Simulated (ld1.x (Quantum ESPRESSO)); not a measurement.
# Pseudopotential generation for Sb: PAW, LDA (PW92), part 2 of 2

Aim: build the potential from the settings below, then test how well it stands in for the atom: other configurations, scattering, ghost states and the plane-wave cutoff that it needs.

ld1.x (Quantum ESPRESSO) 7.5; LDA (PW92), scalar-relativistic. Step numbers count through all parts.

## Step 3: Configuration tests

The input, Sb.test.in:

```
 &input
   title='Sb', zed=51., rel=1, dft='PW', iswitch=2,
   config='[Kr] 4d10 5s2 5p3'
 /
 &test
   file_pseudo='Sb.UPF', nconf=10,
   configts(1)='4s2 4p6 4d10 5s2 5p3',
   configts(2)='4s2 4p6 4d10 5s2 5p2',
   configts(3)='4s2 4p6 4d10 5s2 5p1',
   configts(4)='4s2 4p6 4d10 5s2 5p0',
   configts(5)='4s2 4p6 4d10 5s1 5p0',
   configts(6)='4s2 4p5 4d10 5s2 5p3',
   configts(7)='4s2 4p6 4d10 5s2 5p3.3',
   configts(8)='4s2 4p6 4d10 5s2 5p2.5',
   configts(9)='4s2 4p6 4d10 5s2 5p3', lsdts(9)=1,
   configts(10)='4s2 4p6 4d10 5s2 5p2', lsdts(10)=1
 /
```

Launch:

```bash
$ ld1.x < Sb.test.in > Sb.test.out
```

Sb.test.out, the pseudopotential blocks, each with the warnings that came before it:

```text
     ---------------------- Testing the pseudopotential ----------------------

     Sb
     scalar relativistic calculation

     atomic number is 51.00   valence charge is 23.00
     dft =SLA  PW   NOGX NOGC   lsd =0 sic =0 latt =0  beta=0.20 tr2=1.0E-14
     mesh =1243 r(mesh) =  98.80758 xmin = -7.00 dx = 0.01250

     n l     nl             e AE (Ry)        e PS (Ry)    De AE-PS (Ry)
     1 0     4S   1( 2.00)      -10.91422      -10.91351       -0.00070
     2 1     4P   1( 6.00)       -7.46791       -7.46724       -0.00067
     3 2     4D   1(10.00)       -2.46649       -2.46596       -0.00053
     2 0     5S   1( 2.00)       -0.96175       -0.96165       -0.00010
     3 1     5P   1( 3.00)       -0.36695       -0.36693       -0.00002

     eps = 5.7E-15  iter = 11

     Etot =  -12951.934647 Ry,   -6475.967323 Ha, -176220.048155 eV
     Etotps =  -762.015340 Ry,    -381.007670 Ha,  -10367.746874 eV

     Ekin =     626.722060 Ry,     313.361030 Ha,    8526.988021 eV
     Encl =   -1458.825806 Ry,    -729.412903 Ha,  -19848.336231 eV
     Ehrt =     399.235450 Ry,     199.617725 Ha,    5431.875014 eV
     Ecxc =    -329.147044 Ry,    -164.573522 Ha,   -4478.273677 eV
     (Ecc =      -1.483162 Ry,      -0.741581 Ha,     -20.179444 eV)

     ---------------------- End of pseudopotential test ----------------------

     ---------------------- Testing the pseudopotential ----------------------

     Sb
     [...]
     n l     nl             e AE (Ry)        e PS (Ry)    De AE-PS (Ry)
     1 0     4S   1( 2.00)      -11.54455      -11.54493        0.00038
     2 1     4P   1( 6.00)       -8.09795       -8.09833        0.00038
     3 2     4D   1(10.00)       -3.09424       -3.09455        0.00031
     2 0     5S   1( 2.00)       -1.54004       -1.54013        0.00009
     3 1     5P   1( 2.00)       -0.89873       -0.89878        0.00005

     eps = 6.9E-15  iter = 14

     Etot =  -12951.308826 Ry,   -6475.654413 Ha, -176211.533425 eV
     Etotps =  -761.389356 Ry,    -380.694678 Ha,  -10359.229927 eV
     dEtot_ae =       0.625821 Ry
     dEtot_ps =       0.625984 Ry,   Delta E=      -0.000163 Ry

     [...]
     ---------------------- End of pseudopotential test ----------------------

     ---------------------- Testing the pseudopotential ----------------------

     Sb
     [...]
     n l     nl             e AE (Ry)        e PS (Ry)    De AE-PS (Ry)
     1 0     4S   1( 2.00)      -12.27706      -12.27903        0.00197
     2 1     4P   1( 6.00)       -8.82970       -8.83162        0.00192
     3 2     4D   1(10.00)       -3.82131       -3.82284        0.00153
     2 0     5S   1( 2.00)       -2.19149       -2.19187        0.00037
     3 1     5P   1( 1.00)       -1.49989       -1.49995        0.00006

     eps = 4.8E-15  iter = 14

     Etot =  -12950.114663 Ry,   -6475.057331 Ha, -176195.286008 eV
     Etotps =  -760.194820 Ry,    -380.097410 Ha,  -10342.977434 eV
     dEtot_ae =       1.819984 Ry
     dEtot_ps =       1.820520 Ry,   Delta E=      -0.000536 Ry

     [...]
     ---------------------- End of pseudopotential test ----------------------

     ---------------------- Testing the pseudopotential ----------------------

     Sb
     [...]
     n l     nl             e AE (Ry)        e PS (Ry)    De AE-PS (Ry)
     1 0     4S   1( 2.00)      -13.09134      -13.09492        0.00358
     2 1     4P   1( 6.00)       -9.64263       -9.64614        0.00351
     3 2     4D   1(10.00)       -4.62681       -4.62953        0.00272
     2 0     5S   1( 2.00)       -2.89550       -2.89607        0.00057
     3 1     5P   1( 0.00)       -2.15025       -2.14992       -0.00033

     eps = 6.6E-15  iter = 13

     Etot =  -12948.293384 Ry,   -6474.146692 Ha, -176170.506251 eV
     Etotps =  -758.373146 Ry,    -379.186573 Ha,  -10318.192302 eV
     dEtot_ae =       3.641263 Ry
     dEtot_ps =       3.642194 Ry,   Delta E=      -0.000931 Ry

     [...]
     ---------------------- End of pseudopotential test ----------------------

     ---------------------- Testing the pseudopotential ----------------------

     Sb
     [...]
     n l     nl             e AE (Ry)        e PS (Ry)    De AE-PS (Ry)
     1 0     4S   1( 2.00)      -14.07468      -14.08742        0.01274  !
     2 1     4P   1( 6.00)      -10.62296      -10.63512        0.01216  !
     3 2     4D   1(10.00)       -5.59205       -5.60175        0.00971  !
     2 0     5S   1( 1.00)       -3.69783       -3.70020        0.00237
     3 1     5P   1( 0.00)       -2.89028       -2.88993       -0.00034

     eps = 3.9E-15  iter = 14

     Etot =  -12944.999662 Ry,   -6472.499831 Ha, -176125.692882 eV
     Etotps =  -755.077085 Ry,    -377.538543 Ha,  -10273.347105 eV
     dEtot_ae =       6.934985 Ry
     dEtot_ps =       6.938255 Ry,   Delta E=      -0.003270 Ry

     [...]
     ---------------------- End of pseudopotential test ----------------------

     Warning: n=1, l=0 expected 0 nodes, found 1
     Warning: n=2, l=1 expected 0 nodes, found 1
     ---------------------- Testing the pseudopotential ----------------------

     Sb
     [...]
     n l     nl             e AE (Ry)        e PS (Ry)    De AE-PS (Ry)
     1 0     4S   1( 2.00)      -12.18370      -12.26772        0.08403  !
     2 1     4P   1( 5.00)       -8.70679       -8.78684        0.08005  !
     3 2     4D   1(10.00)       -3.62305       -3.68367        0.06061  !
     2 0     5S   1( 2.00)       -1.71060       -1.71755        0.00695  !
     3 1     5P   1( 3.00)       -1.01045       -1.01402        0.00357

     eps = 5.9E-15  iter = 20

     Etot =  -12943.865651 Ry,   -6471.932826 Ha, -176110.263878 eV
     Etotps =  -753.911148 Ry,    -376.955574 Ha,  -10257.483718 eV
     dEtot_ae =       8.068996 Ry
     dEtot_ps =       8.104192 Ry,   Delta E=      -0.035197 Ry

     [...]
     ---------------------- End of pseudopotential test ----------------------

     ---------------------- Testing the pseudopotential ----------------------

     Sb
     [...]
     n l     nl             e AE (Ry)        e PS (Ry)    De AE-PS (Ry)
     1 0     4S   1( 2.00)      -10.75055      -10.74966       -0.00089
     2 1     4P   1( 6.00)       -7.30426       -7.30341       -0.00085
     3 2     4D   1(10.00)       -2.30313       -2.30246       -0.00067
     2 0     5S   1( 2.00)       -0.80774       -0.80762       -0.00012
     3 1     5P   1( 3.30)       -0.22558       -0.22555       -0.00003

     eps = 6.9E-15  iter = 11

     Etot =  -12952.023254 Ry,   -6476.011627 Ha, -176221.253712 eV
     Etotps =  -762.103967 Ry,    -381.051984 Ha,  -10368.952703 eV
     dEtot_ae =      -0.088607 Ry
     dEtot_ps =      -0.088627 Ry,   Delta E=       0.000020 Ry

     [...]
     ---------------------- End of pseudopotential test ----------------------

     ---------------------- Testing the pseudopotential ----------------------

     Sb
     [...]
     n l     nl             e AE (Ry)        e PS (Ry)    De AE-PS (Ry)
     1 0     4S   1( 2.00)      -11.21473      -11.21448       -0.00025
     2 1     4P   1( 6.00)       -7.76833       -7.76810       -0.00023
     3 2     4D   1(10.00)       -2.76603       -2.76587       -0.00017
     2 0     5S   1( 2.00)       -1.23998       -1.23995       -0.00003
     3 1     5P   1( 2.50)       -0.62256       -0.62257        0.00001

     eps = 3.3E-15  iter = 11

     Etot =  -12951.688274 Ry,   -6475.844137 Ha, -176216.696077 eV
     Etotps =  -761.768922 Ry,    -380.884461 Ha,  -10364.394189 eV
     dEtot_ae =       0.246373 Ry
     dEtot_ps =       0.246418 Ry,   Delta E=      -0.000045 Ry

     [...]
     ---------------------- End of pseudopotential test ----------------------

     ---------------------- Testing the pseudopotential ----------------------

     Sb
     [...]
     n l     nl             e AE (Ry)        e PS (Ry)    De AE-PS (Ry)
     1 0     4S   1( 1.00)      -10.90122      -10.90020       -0.00102
     2 1     4P   1( 3.00)       -7.45572       -7.45478       -0.00094
     3 2     4D   1( 5.00)       -2.45981       -2.45908       -0.00073
     2 0     5S   1( 1.00)       -0.99905       -0.99888       -0.00017
     3 1     5P   1( 3.00)       -0.40573       -0.40566       -0.00007
     1 0     4S   2( 1.00)      -10.89167      -10.89059       -0.00108
     2 1     4P   2( 3.00)       -7.44474       -7.44372       -0.00102
     3 2     4D   2( 5.00)       -2.43788       -2.43706       -0.00082
     2 0     5S   2( 1.00)       -0.88407       -0.88391       -0.00015
     3 1     5P   2( 0.00)       -0.28995       -0.28991       -0.00004

     eps = 7.5E-15  iter = 14

     Etot =  -12952.020027 Ry,   -6476.010014 Ha, -176221.209816 eV
     Etotps =  -762.100733 Ry,    -381.050366 Ha,  -10368.908700 eV
     dEtot_ae =      -0.085381 Ry
     dEtot_ps =      -0.085393 Ry,   Delta E=       0.000012 Ry

     [...]
     ---------------------- End of pseudopotential test ----------------------

     ---------------------- Testing the pseudopotential ----------------------

     Sb
     [...]
     n l     nl             e AE (Ry)        e PS (Ry)    De AE-PS (Ry)
     1 0     4S   1( 1.00)      -11.54147      -11.54161        0.00013
     2 1     4P   1( 3.00)       -8.09551       -8.09568        0.00017
     3 2     4D   1( 5.00)       -3.09615       -3.09630        0.00015
     2 0     5S   1( 1.00)       -1.57594       -1.57597        0.00003
     3 1     5P   1( 2.00)       -0.93598       -0.93601        0.00002
     1 0     4S   2( 1.00)      -11.53376      -11.53389        0.00014
     2 1     4P   2( 3.00)       -8.08662       -8.08677        0.00015
     3 2     4D   2( 5.00)       -3.07852       -3.07863        0.00012
     2 0     5S   2( 1.00)       -1.48515       -1.48517        0.00001
     3 1     5P   2( 0.00)       -0.84160       -0.84159       -0.00002

     eps = 5.6E-15  iter = 19

     Etot =  -12951.355311 Ry,   -6475.677656 Ha, -176212.165891 eV
     Etotps =  -761.435862 Ry,    -380.717931 Ha,  -10359.862674 eV
     dEtot_ae =       0.579336 Ry
     dEtot_ps =       0.579478 Ry,   Delta E=      -0.000142 Ry

     [...]
     ---------------------- End of pseudopotential test ----------------------
```

The tests as a table, with energies relative to 4s2 4p6 4d10 5s2 5p3. Spin-polarised rows fill open shells by Hund's rule and count from the unpolarised reference. A star marks tests that logged a warning.

| valence configuration | charge | ΔE all-electron (eV) | error AE − PS (meV) |
| --- | --- | --- | --- |
| 4s2 4p6 4d10 5s2 5p2 | +1 | 8.515 | -2.2 |
| 4s2 4p6 4d10 5s2 5p1 | +2 | 24.762 | -7.3 |
| 4s2 4p6 4d10 5s2 5p0 | +3 | 49.542 | -13 |
| 4s2 4p6 4d10 5s1 5p0 | +4 | 94.355 | -44 |
| 4s2 4p5 4d10 5s2 5p3 * | +1 | 109.784 | -479 |
| 4s2 4p6 4d10 5s2 5p3.3 | -0.3 | -1.206 | +0.3 |
| 4s2 4p6 4d10 5s2 5p2.5 | +0.5 | 3.352 | -0.6 |
| 4s2 4p6 4d10 5s2 5p3 (spin-polarised) | 0 | -1.162 | +0.2 |
| 4s2 4p6 4d10 5s2 5p2 (spin-polarised) | +1 | 7.882 | -1.9 |

## Step 4: Scattering by logarithmic derivatives

Taken from the files of the generation run. The phase is arctan(r·u′/u) with u = r·R, unwrapped, with energies in Ry. A pole is an energy at which the radial function vanishes at the test radius. The pseudo phase is shifted by a multiple of π to meet the all-electron one at the reference energy. Levels narrower than the energy grid can be missing from the poles. Left out: s, where the overlap operator is not positive , so their phases aren't trusted. The last column is the largest difference on the grid between −1 and +1 Ry.

| channel | radius (bohr) | reference (Ry) | poles AE | poles PS | window around the reference with phases within 0.05 rad (Ry) | largest difference near zero (rad) |
| --- | --- | --- | --- | --- | --- | --- |
| p | 1.84 | -0.37 | -7.31 | -7.31 | the whole range | 0.021 |
| d | 1.84 | -2.47 | -1.94 | -1.94 | below 3.0 | 0.001 |

Phases (rad) along the scan:

| E (Ry) | p AE | p PS | d AE | d PS |
| --- | --- | --- | --- | --- |
| -13.00 | 1.404 | 1.407 | 1.415 | 1.415 |
| -12.04 | 1.395 | 1.397 | 1.409 | 1.408 |
| -11.08 | 1.383 | 1.386 | 1.401 | 1.400 |
| -10.12 | 1.367 | 1.371 | 1.392 | 1.391 |
| -9.16 | 1.341 | 1.345 | 1.381 | 1.380 |
| -8.20 | 1.262 | 1.268 | 1.368 | 1.367 |
| -7.24 | -1.612 | -1.611 | 1.351 | 1.350 |
| -6.28 | -1.755 | -1.752 | 1.328 | 1.327 |
| -5.32 | -1.798 | -1.795 | 1.293 | 1.292 |
| -4.36 | -1.837 | -1.833 | 1.227 | 1.226 |
| -3.40 | -1.884 | -1.881 | 1.005 | 1.004 |
| -2.44 | -1.953 | -1.950 | -1.245 | -1.244 |
| -1.48 | -2.066 | -2.064 | -1.674 | -1.674 |
| -0.52 | -2.293 | -2.293 | -1.784 | -1.784 |
| 0.44 | -2.857 | -2.850 | -1.872 | -1.873 |
| 1.40 | -3.777 | -3.745 | -1.988 | -1.990 |
| 2.36 | -4.263 | -4.229 | -2.196 | -2.209 |
| 3.32 | -4.465 | -4.432 | -2.702 | -2.781 |
| 4.28 | -4.569 | -4.536 | -3.657 | -3.806 |

## Step 5: Plane-wave convergence, by spherical Bessel functions

A separate test, outside the generator: the pseudo-atom's Hamiltonian at the reference potential is diagonalised in spherical Bessel functions j_l(qr) that vanish at 20 bohr, with q² up to the cutoff.

No cutoffs are read. The overlap operator is not positive in s (lowest eigenvalue -88.902), so the test is not defined there. The ghost test is not conclusive.

## Step 6: Outcome

The summary covers parts 1 to 2.

```
                                                quantity                                                            value
                                                 cutoffs                                                   not determined
                                            bound ghosts                                                   not determined
         largest test error (AE − PS), unpolarised tests  -479 meV, for 4s2 4p5 4d10 5s2 5p3 (this test logged a warning)
largest phase difference near zero energy, channels read                                                        0.021 rad
         lowest eigenvalue of the overlap (Bessel basis)                                                      -88.902 (s)
```

In words: The overlap operator is not positive definite in s, so a plane-wave run would break down once the basis is large enough. The worst unpolarised test, 4s2 4p5 4d10 5s2 5p3, is off by 479 meV on 109.8 eV; by total energies transferability rates as poor. That test lies far up in energy; among those under 40 eV, nearer to bonding, the largest error is 7.3 meV. No cutoffs are read. Ghosts could not be judged. Near zero energy the phases of the channels with partial waves that could be evaluated agree within 0.021 rad.

The run behind this took 2.9 s of wall time on one thread of Arm Neoverse V1. The machine was shared, so the time is rough.
